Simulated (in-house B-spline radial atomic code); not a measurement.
# Hs¹³⁺: excited configurations in jj coupling

Aim: the energies of several excited configurations of Hs¹³⁺ above a reference configuration, each from its own self-consistent run.

Method: Dirac-Hartree-Fock, average of configuration, Fermi nucleus, basis-set limit. Code: in-house B-spline radial atomic code version 1.

### 1 The system

```
element       : hassium (Z = 108)
charge        : +13
electrons     : 95
configuration : 1s2 2s2 2p6 3s2 3p6 3d10 4s2 4p6 4d10 4f14 5s2 5p6 5d10 5f-6 5f+3 6s2 6p6
Hamiltonian   : Dirac-Coulomb
nucleus       : Fermi, rms radius 5.967 fm
```

In configurations, a minus sign after the shell means j = l − 1/2 and a plus sign j = l + 1/2; the count of electrons follows.

Settings, as recorded:

```ini
Z = 108
electrons = 95.0
configuration = 1s2 2s2 2p6 3s2 3p6 3d10 4s2 4p6 4d10 4f14 5s2 5p6 5d10 5f-6 5f+3 6s2 6p6
hamiltonian = dirac
method = hf
spin_polarised = False
nucleus = fermi
rms_radius = 5.966643181944908
mass_number = 269
atomic_mass = 269.133649
speed_of_light = 137.035999084
```

From the earlier run of the reference: total energy -42786.477539 hartree. Levels, eight at most:

| orbital | occupation | energy (eV) | <r> (bohr) |
| --- | --- | --- | --- |
| 5p3/2 | 4 | -656.29 | 0.5753 |
| 5d3/2 | 4 | -505.49 | 0.6116 |
| 5d5/2 | 6 | -472.17 | 0.6343 |
| 6s1/2 | 2 | -340.59 | 0.9613 |
| 6p1/2 | 2 | -298.56 | 1.006 |
| 5f5/2 | 6 | -294.48 | 0.7211 |
| 5f7/2 | 3 | -287.01 | 0.7350 |
| 6p3/2 | 4 | -252.23 | 1.157 |

### 2 Run with 1s2 2s2 2p6 3s2 3p6 3d10 4s2 4p6 4d10 4f14 5s2 5p6 5d-4 5d+5 5f-5 5f+4 6s2 6p6 8s1

Settings, as recorded:

```ini
Z = 108
electrons = 95.0
configuration = 1s2 2s2 2p6 3s2 3p6 3d10 4s2 4p6 4d10 4f14 5s2 5p6 5d-4 5d+5 5f-5 5f+4 6s2 6p6 8s1
hamiltonian = dirac
method = hf
spin_polarised = False
nucleus = fermi
rms_radius = 5.966643181944908
mass_number = 269
atomic_mass = 269.133649
speed_of_light = 137.035999084
```

Results of the run (chosen fields of its result record, rounded):

```text
{
  "status": "converged",
  "iterations": 9,
  "energy [hartree]": {"total": -42772.8917804, "kinetic": 58699.3158674, "nuclear": -115352.019124, "coulomb": 14494.2173044, "exact_exchange": -614.405827712},
  "breit [hartree]": {"gaunt": 76.84687, "retardation": -7.866484, "frequency_dependence": -2.167686},
  "qed [hartree]": {"self_energy": 71.5516, "uehling": -23.74189, "wichmann_kroll": 1.466622},
  "recoil [hartree]": 0.04418059,
  "total_with_corrections [hartree]": -42656.7585617,
  "orbitals [hartree, bohr; first row names the columns]": [
    ["name", "occ", "eps", "<r>"],
    ["1s1/2", 2.0, -6422.2976, 0.010518],
    ["2s1/2", 2.0, -1298.3873, 0.04318],
    ["2p1/2", 2.0, -1260.0652, 0.033926],
    ["2p3/2", 4.0, -935.28398, 0.046569],
    ["3s1/2", 2.0, -355.51718, 0.11381],
    ["3p1/2", 2.0, -337.58528, 0.10571],
    ["3p3/2", 4.0, -259.09949, 0.12816],
    ["3d3/2", 4.0, -231.68541, 0.10962],
    ["3d5/2", 6.0, -217.70196, 0.11585],
    ["4s1/2", 2.0, -108.53853, 0.24444],
    ["4p1/2", 2.0, -99.941104, 0.24048],
    ["4p3/2", 4.0, -77.652878, 0.28097],
    ["4d3/2", 4.0, -64.317663, 0.2731],
    ["4d5/2", 6.0, -60.52847, 0.28455],
    ["4f5/2", 6.0, -43.05625, 0.26442],
    ["4f7/2", 8.0, -41.927489, 0.2697],
    ["5s1/2", 2.0, -35.010504, 0.48707],
    ["5p1/2", 2.0, -31.223457, 0.49721],
    ["5p3/2", 4.0, -24.813638, 0.57311],
    ["5d3/2", 4.0, -19.233445, 0.60773],
    ["5d5/2", 5.0, -18.115077, 0.62998],
    ["5f5/2", 5.0, -11.477701, 0.71009],
    ["5f7/2", 4.0, -11.177301, 0.7244],
    ["6s1/2", 2.0, -13.047781, 0.94967],
    ["6p1/2", 2.0, -11.463129, 0.99215],
    ["6p3/2", 4.0, -9.7041966, 1.137],
    ["8s1/2", 1.0, -3.9501772, 2.7068]
  ],
  "sum_r [bohr^k]": {"-1": 1068.682, "1": 38.5127, "2": 32.75434},
  "energy_minus_base [hartree]": 13.5857589,
  "energy_minus_base_with_corrections [hartree]": 13.5806852
}
```

Wall time 1.2 s (1 thread, shared host).

energy_minus_base is the energy less that of the reference run.

### 3 Configuration 1s2 2s2 2p6 3s2 3p6 3d10 4s2 4p6 4d10 4f14 5s2 5p6 5d10 5f-3 5f+5 6s2 6p6 8s1

Settings, as recorded:

```ini
Z = 108
electrons = 95.0
configuration = 1s2 2s2 2p6 3s2 3p6 3d10 4s2 4p6 4d10 4f14 5s2 5p6 5d10 5f-3 5f+5 6s2 6p6 8s1
hamiltonian = dirac
method = hf
spin_polarised = False
nucleus = fermi
rms_radius = 5.966643181944908
mass_number = 269
atomic_mass = 269.133649
speed_of_light = 137.035999084
```

Main fields:

```text
{
  "status": "converged",
  "iterations": 9,
  "energy [hartree]": {"total": -42779.2651231, "kinetic": 58705.0567174, "nuclear": -115371.194785, "coulomb": 14502.1272468, "exact_exchange": -615.254302287},
  "breit [hartree]": {"gaunt": 76.85804, "retardation": -7.87021, "frequency_dependence": -2.168341},
  "qed [hartree]": {"self_energy": 71.55337, "uehling": -23.74143, "wichmann_kroll": 1.466594},
  "recoil [hartree]": 0.04417713,
  "total_with_corrections [hartree]": -42663.1229233,
  "orbitals [hartree, bohr; first row names the columns]": [
    ["name", "occ", "eps", "<r>"],
    ["1s1/2", 2.0, -6422.1155, 0.010518],
    ["2s1/2", 2.0, -1298.2266, 0.043181],
    ["2p1/2", 2.0, -1259.8905, 0.033926],
    ["2p3/2", 4.0, -935.13385, 0.04657],
    ["3s1/2", 2.0, -355.4191, 0.11381],
    ["3p1/2", 2.0, -337.46457, 0.10572],
    ["3p3/2", 4.0, -259.01503, 0.12817],
    ["3d3/2", 4.0, -231.54472, 0.10962],
    ["3d5/2", 6.0, -217.62901, 0.11586],
    ["4s1/2", 2.0, -108.45793, 0.24444],
    ["4p1/2", 2.0, -99.846335, 0.2405],
    ["4p3/2", 4.0, -77.576564, 0.28099],
    ["4d3/2", 4.0, -64.219434, 0.27309],
    ["4d5/2", 6.0, -60.468096, 0.28427],
    ["4f5/2", 6.0, -42.929292, 0.26454],
    ["4f7/2", 8.0, -41.871979, 0.26972],
    ["5s1/2", 2.0, -34.973373, 0.48741],
    ["5p1/2", 2.0, -31.102367, 0.49712],
    ["5p3/2", 4.0, -24.860444, 0.57361],
    ["5d3/2", 4.0, -19.032003, 0.60803],
    ["5d5/2", 6.0, -18.135173, 0.63094],
    ["5f5/2", 3.0, -11.401608, 0.71196],
    ["5f7/2", 5.0, -11.213543, 0.72432],
    ["6s1/2", 2.0, -13.032031, 0.9504],
    ["6p1/2", 2.0, -11.418446, 0.99457],
    ["6p3/2", 4.0, -9.7011765, 1.1374],
    ["8s1/2", 1.0, -3.9481388, 2.7081]
  ],
  "sum_r [bohr^k]": {"-1": 1068.86, "1": 38.47008, "2": 32.6932},
  "energy_minus_base [hartree]": 7.21241618,
  "energy_minus_base_with_corrections [hartree]": 7.21632362
}
```

Run time: 1.2 s. Hardware: 1 thread, shared host.

### 4 Run with 1s2 2s2 2p6 3s2 3p6 3d10 4s2 4p6 4d10 4f14 5s2 5p6 5d10 5f-1 5f+8 6s2 6p-2 6p+3 8f+1

Settings, as recorded:

```ini
Z = 108
electrons = 95.0
configuration = 1s2 2s2 2p6 3s2 3p6 3d10 4s2 4p6 4d10 4f14 5s2 5p6 5d10 5f-1 5f+8 6s2 6p-2 6p+3 8f+1
hamiltonian = dirac
method = hf
spin_polarised = False
nucleus = fermi
rms_radius = 5.966643181944908
mass_number = 269
atomic_mass = 269.133649
speed_of_light = 137.035999084
```

Main fields:

```text
{
  "status": "converged",
  "iterations": 10,
  "energy [hartree]": {"total": -42778.6467664, "kinetic": 58700.5747707, "nuclear": -115379.141373, "coulomb": 14517.2540976, "exact_exchange": -617.334261359},
  "breit [hartree]": {"gaunt": 76.82645, "retardation": -7.86652, "frequency_dependence": -2.166117},
  "qed [hartree]": {"self_energy": 71.54537, "uehling": -23.73958, "wichmann_kroll": 1.466482},
  "recoil [hartree]": 0.04416694,
  "total_with_corrections [hartree]": -42662.5365151,
  "orbitals [hartree, bohr; first row names the columns]": [
    ["name", "occ", "eps", "<r>"],
    ["1s1/2", 2.0, -6422.0185, 0.010518],
    ["2s1/2", 2.0, -1298.0819, 0.04318],
    ["2p1/2", 2.0, -1259.7596, 0.033926],
    ["2p3/2", 4.0, -934.98481, 0.04657],
    ["3s1/2", 2.0, -355.22596, 0.11381],
    ["3p1/2", 2.0, -337.25582, 0.10571],
    ["3p3/2", 4.0, -258.83524, 0.12817],
    ["3d3/2", 4.0, -231.31461, 0.10961],
    ["3d5/2", 6.0, -217.47375, 0.11586],
    ["4s1/2", 2.0, -108.26813, 0.24447],
    ["4p1/2", 2.0, -99.650949, 0.24054],
    ["4p3/2", 4.0, -77.395848, 0.28106],
    ["4d3/2", 4.0, -64.027229, 0.27309],
    ["4d5/2", 6.0, -60.299066, 0.28438],
    ["4f5/2", 6.0, -42.697044, 0.26472],
    ["4f7/2", 8.0, -41.735996, 0.26939],
    ["5s1/2", 2.0, -34.814318, 0.48808],
    ["5p1/2", 2.0, -30.878976, 0.4973],
    ["5p3/2", 4.0, -24.779892, 0.57584],
    ["5d3/2", 4.0, -18.748598, 0.60942],
    ["5d5/2", 6.0, -18.174777, 0.63293],
    ["5f5/2", 1.0, -11.265072, 0.71772],
    ["5f7/2", 8.0, -11.164391, 0.72903],
    ["6s1/2", 2.0, -12.951683, 0.95389],
    ["6p1/2", 2.0, -11.358485, 1.0013],
    ["6p3/2", 3.0, -9.7257664, 1.1423],
    ["8f7/2", 1.0, -2.3400169, 4.1088]
  ],
  "sum_r [bohr^k]": {"-1": 1068.933, "1": 39.58852, "2": 42.90734},
  "energy_minus_base [hartree]": 7.83077289,
  "energy_minus_base_with_corrections [hartree]": 7.80273179
}
```

Run time: 1.3 s. Hardware: 1 thread, shared host.

### 5 Run with 1s2 2s2 2p6 3s2 3p6 3d10 4s2 4p6 4d10 4f14 5s2 5p6 5d-4 5d+5 5f-4 5f+5 6s2 6p6 7p-1

Settings, as recorded:

```ini
Z = 108
electrons = 95.0
configuration = 1s2 2s2 2p6 3s2 3p6 3d10 4s2 4p6 4d10 4f14 5s2 5p6 5d-4 5d+5 5f-4 5f+5 6s2 6p6 7p-1
hamiltonian = dirac
method = hf
spin_polarised = False
nucleus = fermi
rms_radius = 5.966643181944908
mass_number = 269
atomic_mass = 269.133649
speed_of_light = 137.035999084
```

Main fields:

```text
{
  "status": "converged",
  "iterations": 9,
  "energy [hartree]": {"total": -42774.41125, "kinetic": 58701.3661389, "nuclear": -115370.403208, "coulomb": 14508.7214979, "exact_exchange": -614.095678459},
  "breit [hartree]": {"gaunt": 76.84811, "retardation": -7.866977, "frequency_dependence": -2.167459},
  "qed [hartree]": {"self_energy": 71.54988, "uehling": -23.74116, "wichmann_kroll": 1.466595},
  "recoil [hartree]": 0.04417835,
  "total_with_corrections [hartree]": -42658.2780843,
  "orbitals [hartree, bohr; first row names the columns]": [
    ["name", "occ", "eps", "<r>"],
    ["1s1/2", 2.0, -6422.125, 0.010518],
    ["2s1/2", 2.0, -1298.225, 0.04318],
    ["2p1/2", 2.0, -1259.9049, 0.033926],
    ["2p3/2", 4.0, -935.12345, 0.046569],
    ["3s1/2", 2.0, -355.35833, 0.11381],
    ["3p1/2", 2.0, -337.4206, 0.10571],
    ["3p3/2", 4.0, -258.94724, 0.12816],
    ["3d3/2", 4.0, -231.50919, 0.10961],
    ["3d5/2", 6.0, -217.55764, 0.11586],
    ["4s1/2", 2.0, -108.37923, 0.24445],
    ["4p1/2", 2.0, -99.781895, 0.24048],
    ["4p3/2", 4.0, -77.496183, 0.28098],
    ["4d3/2", 4.0, -64.154811, 0.27309],
    ["4d5/2", 6.0, -60.374354, 0.28458],
    ["4f5/2", 6.0, -42.875499, 0.26447],
    ["4f7/2", 8.0, -41.786292, 0.26967],
    ["5s1/2", 2.0, -34.851725, 0.4871],
    ["5p1/2", 2.0, -31.03754, 0.4969],
    ["5p3/2", 4.0, -24.675539, 0.57323],
    ["5d3/2", 4.0, -18.9987, 0.60766],
    ["5d5/2", 5.0, -18.01064, 0.63011],
    ["5f5/2", 4.0, -11.302248, 0.71064],
    ["5f7/2", 5.0, -11.036339, 0.72454],
    ["6s1/2", 2.0, -12.896554, 0.95049],
    ["6p1/2", 2.0, -11.312144, 0.99296],
    ["6p3/2", 4.0, -9.5635907, 1.1392],
    ["7p1/2", 1.0, -5.7455091, 1.827]
  ],
  "sum_r [bohr^k]": {"-1": 1068.852, "1": 37.66281, "2": 28.40207},
  "energy_minus_base [hartree]": 12.0662893,
  "energy_minus_base_with_corrections [hartree]": 12.0611626
}
```

Wall time 1.2 s (1 thread, shared host).

### 6 Energies above the reference

| net move | configuration | energy above the reference (eV) | with Breit, QED, recoil (eV) | largest <r> (bohr) |
| --- | --- | --- | --- | --- |
| 3×5f5/2 → 2×5f7/2, 8s | 1s2 2s2 2p6 3s2 3p6 3d10 4s2 4p6 4d10 4f14 5s2 5p6 5d10 5f-3 5f+5 6s2 6p6 8s1 | 196.26 | 196.37 | 2.71 |
| 5×5f5/2, 6p3/2 → 5×5f7/2, 8f7/2 | 1s2 2s2 2p6 3s2 3p6 3d10 4s2 4p6 4d10 4f14 5s2 5p6 5d10 5f-1 5f+8 6s2 6p-2 6p+3 8f+1 | 213.09 | 212.32 | 4.11 |
| 5d5/2, 2×5f5/2 → 2×5f7/2, 7p1/2 | 1s2 2s2 2p6 3s2 3p6 3d10 4s2 4p6 4d10 4f14 5s2 5p6 5d-4 5d+5 5f-4 5f+5 6s2 6p6 7p-1 | 328.34 | 328.20 | 1.83 |
| 5d5/2, 5f5/2 → 5f7/2, 8s | 1s2 2s2 2p6 3s2 3p6 3d10 4s2 4p6 4d10 4f14 5s2 5p6 5d-4 5d+5 5f-5 5f+4 6s2 6p6 8s1 | 369.69 | 369.55 | 2.71 |

**Reading.** The energies run from 196.26 eV (3×5f5/2 → 2×5f7/2, 8s) to 369.69 eV (5d5/2, 5f5/2 → 5f7/2, 8s). 2 of them lie more than 2 % above the ionisation threshold that Koopmans' theorem gives (252.23 eV), where such states can decay by emitting an electron. These are averages over configurations, without correlation, not spectroscopic levels.
